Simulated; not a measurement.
# NbSiO4: what a guessed cell relaxes into, part 2 of 4

Aim: relax a trial structure of NbSiO4 and see where it ends.

DFT PBE, scalar-relativistic, plane waves, PAW. The steps go on from the part before.

## (3) Coarse relaxation

The input, input.yaml:

```yaml
crystal:
  lattice:
    - [4.46059327, 0.0, 0.0]
    - [0.0, 4.46059327, 0.0]
    - [0.0, 0.0, 4.01570061]
  atoms:
    - { symbol: Nb, position: [0.5, 0.5, 0.0] }
    - { symbol: Si, position: [0.5, 0.5, 0.5] }
    - { symbol: O, position: [0.88564734, 0.5, 0.0] }
    - { symbol: O, position: [0.11435266, 0.5, 0.0] }
    - { symbol: O, position: [0.5, 0.88564734, 0.0] }
    - { symbol: O, position: [0.5, 0.11435266, 0.0] }
basis:
  ecutwfc: 420
kpoints:
  mp_grid: { grid: [4, 4, 4] }
hamiltonian:
  xc: pbe
scf:
  occupations: { method: gaussian, width: 0.1 }
  lower_state_search: "off"
output:
  forces: true
  stress: true
  eigenvalues: true
relax:
  adjacent_minimum: "off"
  f_tol: 0.04
  max_steps: 70
  cell: { stress_tol: 0.4 }
```

Launch:

```console
$ dft run input.yaml --threads 1 --pin off --max-ram 2560MiB --backend cpu --events-out ev --progress --plain --runs-dir out
```

Log:

```text
Warning: RAYON_NUM_THREADS=1 ignored (pool sized by the plan → 1); use --threads N
Engine: dft, x86_64-unknown-linux-gnu
Pseudopotentials: kind: paw
Pseudopotential: Nb, paw, valence charge 13, recommended cutoff 420 eV (normal), Nb.paw
Pseudopotential: Si, paw, valence charge 4, recommended cutoff 420 eV (normal), Si.paw
Pseudopotential: O, paw, valence charge 6, recommended cutoff 420 eV (normal), O.paw
Functional definition: PBE
  parameter kappa = 0.804
  parameter beta = 0.06672455060314922
  exchange = pbe_x(kappa = kappa, mu = beta*pi^2/3)
  correlation = pbe_c(beta = beta)
Crystal: 6 atoms, lattice volume = 79.900 Å³
Basis set: ecut = 420 eV, 1557 PW (Γ), exchange–correlation on 60×60×54 points (8 copies of the dense FFT grid, shifted against one another)
Bands: 27, of which v1, the nominal top of the filled ones, is band 21 counted from 1 (20 counted from 0)
Symmetry: 16 space group operations
Space group: P4/mmm (ITA 123), of the structure as read, at distance tolerance 4.3e-5 Å
k-points: 18 of 64
Non-local potential: Nb, projectors of the file, l = 0: 3, l = 1: 2, l = 2: 2, l = 3: 1
Non-local potential: Si, projectors of the file, l = 0: 2, l = 1: 2, l = 2: 2
Non-local potential: O, projectors of the file, l = 0: 2, l = 1: 2, l = 2: 1
PAW form: soft (Blöchl's): semilocal exchange-correlation on the pseudo side does not see the compensation charge
PAW one-centre angular grid: Nb, 590 points (default); XC on 64 Gauss nodes
PAW one-centre angular grid: Si, 110 points (default); XC on 64 Gauss nodes
PAW one-centre angular grid: O, 110 points (default); XC on 64 Gauss nodes
Initial density: superposition of atomic densities (neutral atoms: chi_scale 0, normalization atom), corrected by the library's trained network
Initial wavefunctions: pseudopotential atomic-orbital guess
Functional: x = pbe(κ = 0.804, μ = 0.2195149727645171), c = pbe(β = 0.06672455060314922)
SCF iter   1: F=—  HF=-7432.113863 eV  |F-HF|=—  |Δ(HF+E_count)|=         —  Δρ=3.63e-2  dr2=1.16e0  ethr=1.77e-3  ⟨swp⟩=7.1  Hψ=2498  notcnv=0
preconditioner: auto → LDOS  [insulator: Δε(μ)=0.230 eV  Ē_g=12.599 eV  σ=0.100 eV  W_gap=0.75  n_scr=18 (ndim 8)  ℏωp=22.4 eV  f_vac=0.218  D(μ)=1.28/eV (n_scr^D=6)  ε∞_Penn≈4.2  β→1.0]
SCF iter   2: F=—  HF=-7432.197701 eV  |F-HF|=—  |Δ(HF+E_count)|=   8.38e-2  Δρ=3.82e-2  dr2=1.73e0  ethr=1.77e-3  ⟨swp⟩=3.0  Hψ=1155  notcnv=0  defer=28
SCF iter   3: F=—  HF=-7431.871787 eV  |F-HF|=—  |Δ(HF+E_count)|=   3.26e-1  Δρ=3.88e-3  dr2=1.19e-2  ethr=1.77e-3  ⟨swp⟩=2.9  Hψ=898  notcnv=0  defer=28
SCF iter   4: F=—  HF=-7431.872268 eV  |F-HF|=—  |Δ(HF+E_count)|=   4.81e-4  Δρ=9.62e-4  dr2=9.57e-4  ethr=2.91e-5  ⟨swp⟩=2.6  Hψ=881  notcnv=0  defer=26
SCF iter   5: F=—  HF=-7431.872266 eV  |F-HF|=—  |Δ(HF+E_count)|=   1.29e-6  Δρ=2.07e-4  dr2=2.33e-5  ethr=2.33e-6  ⟨swp⟩=2.0  Hψ=707  notcnv=0  defer=26
SCF iter   6: F=—  HF=-7431.871203 eV  |F-HF|=—  |Δ(HF+E_count)|=   1.06e-3  Δρ=6.03e-5  dr2=1.14e-6  ethr=5.69e-8  ⟨swp⟩=2.0  Hψ=842  notcnv=0  defer=26
SCF iter   7: F=—  HF=-7431.871203 eV  |F-HF|=—  |Δ(HF+E_count)|=   3.70e-7  Δρ=1.55e-5  dr2=1.21e-7  ethr=2.44e-10  ⟨swp⟩=11.4  Hψ=2660  notcnv=0
SCF iter   8: F=-7431.871203 eV  HF=-7431.871203 eV  |F-HF|=1.89e-10  |Δ(HF+E_count)|=   3.78e-8  Δρ=1.56e-6  dr2=1.07e-9  ethr=2.44e-10  ⟨swp⟩=5.9  Hψ=1909  notcnv=0
SCF 1 converged in 8 iterations: F = -7431.871203 eV  dr2 = 1.07e-9
relax step   1: F+E_penalty+E_count = -7431.87120296 eV  Δ(F+E_penalty+E_count) = +0.000e0 eV  max|allowed force component| = 2.300e1 eV/Å  Δτ_max = 0.0000 Å  P = +134.162 GPa  Ω = 79.900 Å³  (8 SCF iters, dr2 threshold 1.00e-7 eV, accepted)
Crystal: 6 atoms, lattice volume = 91.779 Å³
Basis set: ecut = 420 eV, 1781 PW (Γ), exchange–correlation on 60×60×54 points (8 copies of the dense FFT grid, shifted against one another)
Initial density: handed on by an earlier stage of this run
Initial wavefunctions: those handed on with the density
SCF iter   1: F=—  HF=-7441.802934 eV  |F-HF|=—  |Δ(HF+E_count)|=         —  Δρ=4.47e-2  dr2=2.49e0  ethr=3.10e-3  ⟨swp⟩=10.2  Hψ=2440  notcnv=0
preconditioner: auto → LDOS  [insulator: Δε(μ)=0.277 eV  Ē_g=11.636 eV  σ=0.100 eV  W_gap=0.78  n_scr=18 (ndim 8)  ℏωp=20.9 eV  f_vac=0.281  D(μ)=1.32/eV (n_scr^D=6)  ε∞_Penn≈4.2  β→1.0]
SCF iter   2: F=—  HF=-7442.241375 eV  |F-HF|=—  |Δ(HF+E_count)|=   4.38e-1  Δρ=5.20e-2  dr2=4.98e0  ethr=3.10e-3  ⟨swp⟩=3.7  Hψ=1204  notcnv=0  defer=21
preconditioner: auto → Resta (q_TF=auto, 2.385 Å⁻¹)  ε∞=4.4  [insulator: Δε(μ)=0.255 eV  Ē_g=11.255 eV  σ=0.100 eV  W_gap=0.93  n_scr=18 (ndim 8)  ℏωp=20.9 eV  f_vac=0.264  D(μ)=0.34/eV (n_scr^D=0)  ε∞_Penn≈4.4  β→0.5]
SCF iter   3: F=—  HF=-7441.112655 eV  |F-HF|=—  |Δ(HF+E_count)|=    1.13e0  Δρ=9.02e-3  dr2=5.89e-2  ethr=3.10e-3  ⟨swp⟩=3.6  Hψ=1069  notcnv=0  defer=25
SCF iter   4: F=—  HF=-7441.105062 eV  |F-HF|=—  |Δ(HF+E_count)|=   7.59e-3  Δρ=2.80e-3  dr2=6.38e-3  ethr=1.44e-4  ⟨swp⟩=2.2  Hψ=716  notcnv=0  defer=22
SCF iter   5: F=—  HF=-7441.104865 eV  |F-HF|=—  |Δ(HF+E_count)|=   1.97e-4  Δρ=8.51e-4  dr2=5.93e-4  ethr=1.56e-5  ⟨swp⟩=2.2  Hψ=722  notcnv=0  defer=22
SCF iter   6: F=—  HF=-7441.103048 eV  |F-HF|=—  |Δ(HF+E_count)|=   1.82e-3  Δρ=2.02e-4  dr2=4.55e-5  ethr=1.45e-6  ⟨swp⟩=2.4  Hψ=756  notcnv=0  defer=22
SCF iter   7: F=—  HF=-7441.103043 eV  |F-HF|=—  |Δ(HF+E_count)|=   4.81e-6  Δρ=5.63e-5  dr2=3.97e-6  ethr=1.11e-7  ⟨swp⟩=2.2  Hψ=682  notcnv=0  defer=22
SCF iter   8: F=-7441.103044 eV  HF=-7441.103044 eV  |F-HF|=1.50e-7  |Δ(HF+E_count)|=   4.44e-7  Δρ=1.53e-5  dr2=1.97e-7  ethr=1.46e-9  ⟨swp⟩=11.9  Hψ=2359  notcnv=0
SCF 2 converged in 8 iterations: F = -7441.103044 eV  dr2 = 1.97e-7
relax step   2: F+E_penalty+E_count = -7441.10304402 eV  Δ(F+E_penalty+E_count) = -9.232e0 eV  max|allowed force component| = 1.018e0 eV/Å  Δτ_max = 0.0485 Å  P = +69.254 GPa  Ω = 91.779 Å³  energy of the carried Pulay correction = -4.353e-2 eV  (8 SCF iters, dr2 threshold 6.00e-7 eV, accepted)
Crystal: 6 atoms, lattice volume = 101.702 Å³
Basis set: ecut = 420 eV, 1995 PW (Γ), exchange–correlation on 60×60×54 points (8 copies of the dense FFT grid, shifted against one another)
iter 1 solved again at ethr=1.72e-3 eV; its pass at ethr=3.10e-3 eV (dr2=7.06e-1 eV) is discarded
SCF iter   1: F=—  HF=-7444.617241 eV  |F-HF|=—  |Δ(HF+E_count)|=         —  Δρ=1.79e-2  dr2=7.22e-1  ethr=1.72e-3  ⟨swp⟩=1.1  Hψ=2671  notcnv=0
preconditioner: auto → LDOS  [insulator: Δε(μ)=0.158 eV  Ē_g=10.931 eV  σ=0.100 eV  W_gap=0.71  n_scr=26 (ndim 8)  ℏωp=19.8 eV  f_vac=0.297  D(μ)=1.46/eV (n_scr^D=6)  ε∞_Penn≈4.3  β→1.0]
SCF iter   2: F=—  HF=-7444.967711 eV  |F-HF|=—  |Δ(HF+E_count)|=   3.50e-1  Δρ=3.76e-2  dr2=2.84e0  ethr=1.72e-3  ⟨swp⟩=3.6  Hψ=1086  notcnv=0  recentre
preconditioner: auto → Resta (q_TF=auto, 2.345 Å⁻¹)  ε∞=4.5  [insulator: Δε(μ)=0.216 eV  Ē_g=10.597 eV  σ=0.100 eV  W_gap=0.87  n_scr=26 (ndim 8)  ℏωp=19.8 eV  f_vac=0.289  D(μ)=0.54/eV (n_scr^D=0)  ε∞_Penn≈4.5  β→0.5]
SCF iter   3: F=—  HF=-7444.434162 eV  |F-HF|=—  |Δ(HF+E_count)|=   5.34e-1  Δρ=5.24e-3  dr2=6.79e-2  ethr=1.72e-3  ⟨swp⟩=3.2  Hψ=1100  notcnv=0  defer=21
SCF iter   4: F=—  HF=-7444.416637 eV  |F-HF|=—  |Δ(HF+E_count)|=   1.75e-2  Δρ=1.81e-3  dr2=4.71e-3  ethr=1.66e-4  ⟨swp⟩=2.2  Hψ=848  notcnv=0  defer=21
SCF iter   5: F=—  HF=-7444.416127 eV  |F-HF|=—  |Δ(HF+E_count)|=   5.09e-4  Δρ=5.84e-4  dr2=5.42e-4  ethr=1.15e-5  ⟨swp⟩=2.1  Hψ=603  notcnv=0  defer=21
SCF iter   6: F=—  HF=-7444.414773 eV  |F-HF|=—  |Δ(HF+E_count)|=   1.35e-3  Δρ=3.78e-4  dr2=2.67e-4  ethr=1.32e-6  ⟨swp⟩=2.3  Hψ=737  notcnv=0  defer=21
SCF iter   7: F=—  HF=-7444.414727 eV  |F-HF|=—  |Δ(HF+E_count)|=   4.62e-5  Δρ=6.69e-5  dr2=6.66e-6  ethr=6.52e-7  ⟨swp⟩=2.0  Hψ=543  notcnv=0  defer=21
SCF iter   8: F=—  HF=-7444.414734 eV  |F-HF|=—  |Δ(HF+E_count)|=   7.08e-6  Δρ=2.91e-5  dr2=1.51e-6  ethr=1.63e-8  ⟨swp⟩=2.0  Hψ=697  notcnv=0  defer=21
SCF iter   9: F=-7444.414735 eV  HF=-7444.414735 eV  |F-HF|=1.62e-7  |Δ(HF+E_count)|=   1.51e-6  Δρ=5.57e-6  dr2=4.58e-8  ethr=1.46e-9  ⟨swp⟩=10.9  Hψ=2131  notcnv=0
SCF 3 converged in 9 iterations: F = -7444.414735 eV  dr2 = 4.58e-8
relax step   3: F+E_penalty+E_count = -7444.41473550 eV  Δ(F+E_penalty+E_count) = -3.312e0 eV  max|allowed force component| = 9.111e-1 eV/Å  Δτ_max = 0.0004 Å  P = +40.055 GPa  Ω = 101.702 Å³  energy of the carried Pulay correction = -7.556e-2 eV  (9 SCF iters, dr2 threshold 6.00e-7 eV, accepted)
[... from here on, the SCF cycles and remarks between the steps are left out ...]
relax step   4: F+E_penalty+E_count = -7446.30916138 eV  Δ(F+E_penalty+E_count) = -1.894e0 eV  max|allowed force component| = 3.613e-1 eV/Å  Δτ_max = 0.0017 Å  P = +16.981 GPa  Ω = 112.616 Å³  energy of the carried Pulay correction = -1.071e-1 eV  (7 SCF iters, dr2 threshold 6.00e-7 eV, accepted)
relax step   5: F+E_penalty+E_count = -7446.86554655 eV  Δ(F+E_penalty+E_count) = -5.564e-1 eV  max|allowed force component| = 2.463e-2 eV/Å  Δτ_max = 0.0018 Å  P = +1.641 GPa  Ω = 122.515 Å³  energy of the carried Pulay correction = -1.328e-1 eV  (9 SCF iters, dr2 threshold 6.00e-7 eV, accepted)
relax step   6: F+E_penalty+E_count = -7446.87062616 eV  Δ(F+E_penalty+E_count) = -5.080e-3 eV  max|allowed force component| = 6.204e-3 eV/Å  Δτ_max = 0.0003 Å  P = +0.011 GPa  Ω = 123.748 Å³  energy of the carried Pulay correction = -1.358e-1 eV  (6 SCF iters, dr2 threshold 6.00e-7 eV, accepted)
relax step   7: F+E_penalty+E_count = -7448.21172050 eV  Δ(F+E_penalty+E_count) = -1.341e0 eV  max|allowed force component| = 2.067e-1 eV/Å  Δτ_max = 0.0000 Å  P = +10.779 GPa  Ω = 123.748 Å³  stress off target by 1.42e1 GPa  SCF on the basis re-selected at this cell (its energy is not comparable with the rows above)  (9 SCF iters)
relax step   8: F+E_penalty+E_count = -7448.61471962 eV  Δ(F+E_penalty+E_count) = -4.030e-1 eV  max|allowed force component| = 3.195e-1 eV/Å  Δτ_max = 0.0006 Å  P = +4.318 GPa  Ω = 132.059 Å³  energy of the carried Pulay correction = -2.988e-2 eV  (8 SCF iters, dr2 threshold 6.00e-7 eV, accepted)
relax step   9: F+E_penalty+E_count = -7448.71542879 eV  Δ(F+E_penalty+E_count) = -1.007e-1 eV  max|allowed force component| = 3.123e-1 eV/Å  Δτ_max = 0.0056 Å  P = +0.445 GPa  Ω = 139.836 Å³  energy of the carried Pulay correction = -7.318e-2 eV  (7 SCF iters, dr2 threshold 6.00e-7 eV, accepted)
relax step  10: F+E_penalty+E_count = -7448.71624833 eV  Δ(F+E_penalty+E_count) = -8.195e-4 eV  max|allowed force component| = 8.924e-2 eV/Å  Δτ_max = 0.0027 Å  P = +0.412 GPa  Ω = 140.305 Å³  energy of the carried Pulay correction = -7.634e-2 eV  (6 SCF iters, dr2 threshold 6.00e-7 eV, accepted)
relax step  11: F+E_penalty+E_count = -7448.71456001 eV  Δ(F+E_penalty+E_count) = +1.688e-3 eV  max|allowed force component| = 2.210e-2 eV/Å  Δτ_max = 0.0002 Å  P = +0.034 GPa  Ω = 140.782 Å³  energy of the carried Pulay correction = -7.909e-2 eV  (6 SCF iters, dr2 threshold 6.00e-7 eV, accepted)
relax step  12: F+E_penalty+E_count = -7448.82258924 eV  Δ(F+E_penalty+E_count) = -1.080e-1 eV  max|allowed force component| = 1.635e-2 eV/Å  Δτ_max = 0.0000 Å  P = +0.502 GPa  Ω = 140.782 Å³  stress off target by 1.21e0 GPa  SCF on the basis re-selected at this cell (its energy is not comparable with the rows above)  (8 SCF iters)
relax step  13: F+E_penalty+E_count = -7448.82557168 eV  Δ(F+E_penalty+E_count) = -2.982e-3 eV  max|allowed force component| = 1.143e-2 eV/Å  Δτ_max = 0.0007 Å  P = +0.166 GPa  Ω = 142.068 Å³  energy of the carried Pulay correction = -3.454e-3 eV  (6 SCF iters, dr2 threshold 6.00e-7 eV, accepted)
iter 1 solved again at ethr=9.07e-8 eV; its pass at ethr=3.10e-3 eV (dr2=3.72e-5 eV) is discarded
SCF iter   1: F=—  HF=-7448.829711 eV  |F-HF|=—  |Δ(HF+E_count)|=         —  Δρ=1.15e-4  dr2=2.87e-6  ethr=9.07e-8  ⟨swp⟩=3.6  Hψ=3691  notcnv=0
preconditioner: auto → LDOS  [metal: Δε(μ)=0.048 eV  Ē_g=8.795 eV  σ=0.100 eV  W_gap=0.26  n_scr=26 (ndim 8)  ℏωp=16.8 eV  f_vac=0.338  D(μ)=4.62/eV (n_scr^D=32)  β→1.0]
SCF iter   2: F=—  HF=-7448.829345 eV  |F-HF|=—  |Δ(HF+E_count)|=   3.65e-4  Δρ=5.77e-5  dr2=5.31e-6  ethr=7.01e-9  ⟨swp⟩=3.0  Hψ=1051  notcnv=0
SCF iter   3: F=—  HF=-7448.829345 eV  |F-HF|=—  |Δ(HF+E_count)|=   3.54e-7  Δρ=1.65e-5  dr2=4.13e-7  ethr=7.01e-9  ⟨swp⟩=2.0  Hψ=717  notcnv=0
SCF iter   4: F=—  HF=-7448.829345 eV  |F-HF|=—  |Δ(HF+E_count)|=   9.22e-8  Δρ=4.38e-6  dr2=4.04e-8  ethr=1.01e-9  ⟨swp⟩=2.1  Hψ=801  notcnv=0
SCF iter   5: F=-7448.829345 eV  HF=-7448.829345 eV  |F-HF|=3.68e-9  |Δ(HF+E_count)|=   2.10e-8  Δρ=1.56e-6  dr2=3.00e-9  ethr=9.37e-12  ⟨swp⟩=4.1  Hψ=2082  notcnv=0
SCF 14 converged in 5 iterations: F = -7448.829345 eV  dr2 = 3.00e-9
relax step  14: F+E_penalty+E_count = -7448.82934524 eV  Δ(F+E_penalty+E_count) = -3.774e-3 eV  max|allowed force component| = 1.158e-2 eV/Å  Δτ_max = 0.0000 Å  P = +0.178 GPa  Ω = 142.068 Å³  stress off target by 3.84e-1 GPa  SCF on the basis re-selected at this cell (its energy is not comparable with the rows above)  (5 SCF iters)
basis re-selected at this cell: Δ(F+E_penalty+E_count) = -3.774e-3 eV, ΔP = +0.012 GPa vs the last step (what re-selecting the basis moved, of the pressure what is left beyond the Pulay correction that the steps carried, after the strain that the cell walked since its last selection, with what the two solves' SCF thresholds leave and, on support functions, any second-order correction that the steps lacked; it is no measure of the basis error at this ecutwfc). This SCF's stress stands 3.84e-1 GPa from its target on what of the cell is left free (relax.cell.stress_tol is 4.00e-1 GPa) and its largest allowed force component is 1.16e-2 eV/Å (relax.f_tol is 4.00e-2 eV/Å): within both
SCF converged after 5 iterations
Free energy (F): -7448.829345 eV
Harris-Foulkes:  -7448.829345 eV  (|F-HF|=3.68e-9)
Internal energy: -7448.806243 eV  (E = F + TS)
E sigma→0 (E₀):  -7448.817794 eV
Entropy (-TS):   -0.023103 eV (-3.850 meV/atom)
Fermi energy:    2.745786 eV
--- Per-component energies (eV) ---
  E_band       = -498.273138
  E_kinetic    = 1122.518625
  E_local      = -4924.946446  (includes V_loc(G=0)·N_el)
  E_nonlocal   = 338.105918
  E_hartree    = 1919.963655
  E_xc         = -516.938730
  E_vxc        = -624.125147  (∫ρ·V_xc dr)
  E_paw        = -4215.997628  (= ΣΔE_a)
  E_vpaw       = -249.764845  (= ΣTr[D̂ρ^β])
  E_aug_tail   = 0.009634  (compensation charges beyond the density's cutoff)
  E_ewald      = -1171.521271
  E_smearing   = -0.023103  (= −TS)
  E_closure    = -0.000000  (closes the sum)
  Σ components = -7448.829345   (vs F -7448.829345, Δ=0.00e0)
--- Forces (eV/Å), atoms counted from 1 ---
  atom   1  Nb    -0.00000000     0.00000000     0.00000000
  atom   2  Si     0.00000000     0.00000000     0.00000000
  atom   3  O      0.01157953    -0.00000000    -0.00000000
  atom   4  O     -0.01157953     0.00000000     0.00000000
  atom   5  O      0.00000000     0.01157953     0.00000000
  atom   6  O     -0.00000000    -0.01157953    -0.00000000
  max |Σ_I F_I| component: 3.47e-18 eV/Å
--- Stress (GPa, compression-positive) ---
        0.074607      -0.000000      -0.000000
       -0.000000       0.074607      -0.000000
       -0.000000      -0.000000       0.384246
  P = ⅓ Tr σ = 0.1778 GPa (1.778 kbar)
--- Band table (eV; the first three rows and the last of 18) ---
  k-point 0: bands = ["-53.8242", "-30.2503", "-30.2503", "-29.6402", "-22.6055", "-22.5397", "-12.9229", "-12.9229", "-8.1401", "-7.8607", "-4.8846", "-4.5096", "-4.1442", "-4.0436", "-4.0436", "-1.6356", "-0.8222", "-0.8222", "2.0995", "2.6454", "3.0401", "3.0401", "4.4063", "4.8633", "4.8633", "6.0872", "6.6804"]
  k-point 1: bands = ["-53.8242", "-30.2503", "-30.2503", "-29.6416", "-22.6052", "-22.5396", "-12.9223", "-12.9223", "-8.1396", "-7.8522", "-5.0319", "-4.1564", "-4.0410", "-4.0410", "-3.9992", "-1.6320", "-0.9647", "-0.9647", "0.6374", "2.0997", "3.3146", "3.3146", "5.1428", "5.1428", "6.0892", "6.3513", "7.6130"]
  k-point 2: bands = ["-53.8241", "-30.2503", "-30.2503", "-29.6430", "-22.6050", "-22.5395", "-12.9217", "-12.9217", "-8.1393", "-7.8440", "-5.1008", "-4.1691", "-4.0387", "-4.0387", "-3.3642", "-1.6286", "-1.0917", "-1.0917", "-0.7350", "2.0994", "3.5274", "3.5274", "5.6147", "5.6147", "6.0911", "7.5485", "8.1359"]
  k-point 17: bands = ["-53.8240", "-30.2840", "-30.2840", "-29.6424", "-22.2930", "-22.2930", "-14.2993", "-14.2156", "-5.7784", "-5.7784", "-5.1985", "-4.7434", "-4.7434", "-4.1691", "-3.4513", "-0.7024", "0.8626", "1.0716", "1.0716", "1.0846", "1.9392", "1.9392", "3.5468", "3.9715", "4.6592", "4.6592", "5.4584"]
--- Relaxed structure (11 steps of the walk, 11 accepted, 3 SCFs on fresh bases) ---
  F+E_penalty+E_count = -7448.82934524 eV   max|allowed force component| = 1.158e-2 eV/Å   (the final SCF, on the basis selected at the relaxed cell)
  cell:  # Å, volume = 142.0675 Å³
    - [5.190592994517249, -8.555646744370092e-33, 1.0256501335634423e-32]
    - [-1.0151308754430189e-32, 5.190592994517249, 9.92613965242464e-34]
    - [3.1283391401738e-33, 8.936121866405184e-34, 5.273037709737309]
  atoms:
    - { symbol: Nb, position: [0.49999999999999994, 0.49999999999999994, -5.604042566312932e-35] }
    - { symbol: Si, position: [0.49999999999999994, 0.49999999999999994, 0.49999999999999994] }
    - { symbol: O, position: [0.8743425802986537, 0.49999999999999994, 1.3753175354614799e-34] }
    - { symbol: O, position: [0.1256574197013459, 0.49999999999999994, 9.556683111426552e-35] }
    - { symbol: O, position: [0.49999999999999994, 0.8743425802986537, -4.5035444363200115e-35] }
    - { symbol: O, position: [0.49999999999999994, 0.1256574197013459, 5.30390052904306e-35] }
```

Wall time 1.8 min (1 thread of Intel Xeon at 2.50GHz (Skylake/Cascade Lake), shared host); peak memory 0.44 GiB.

Relaxation path:

```csv
step,E - E(step 1) (eV/cell),largest force component (eV/Å),pressure (GPa),volume (Å³)
1,0.0000,22.9997,134.16,79.90
2,-9.2318,1.0180,69.25,91.78
3,-12.5435,0.9111,40.05,101.70
4,-14.4380,0.3613,16.98,112.62
5,-14.9943,0.0246,1.64,122.51
6,-14.9994,0.0062,0.01,123.75
7,-16.3405,0.2067,10.78,123.75
8,-16.7435,0.3195,4.32,132.06
9,-16.8442,0.3123,0.45,139.84
10,-16.8450,0.0892,0.41,140.30
11,-16.8434,0.0221,0.03,140.78
12,-16.9514,0.0164,0.50,140.78
13,-16.9544,0.0114,0.17,142.07
14,-16.9581,0.0116,0.18,142.07
```

Step 1 is the start. Steps 7, 12, 14 each repeat the geometry before them on a plane-wave basis chosen anew, so the energy can jump there without any move. The walk judges its steps with a correction for the finite basis (Pulay term) that this column leaves out, so accepted steps can climb here and lower ones be refused.

|  | before | after | change |
| --- | --- | --- | --- |
| a (Å) | 4.461 | 5.191 | +16.4 % |
| b (Å) | 4.461 | 5.191 | +16.4 % |
| c (Å) | 4.016 | 5.273 | +31.3 % |
| volume (Å³/atom) | 13.32 | 23.68 | +77.8 % |
| shortest distance (Å) | 1.020 | 1.304 | +27.9 % |
| space group (0.01 Å) | P4/mmm | P4/mmm | same |

The run keeps the 16 symmetry operations of the start, so it could not have lowered the symmetry.

(Continued in part 3 of 4.)
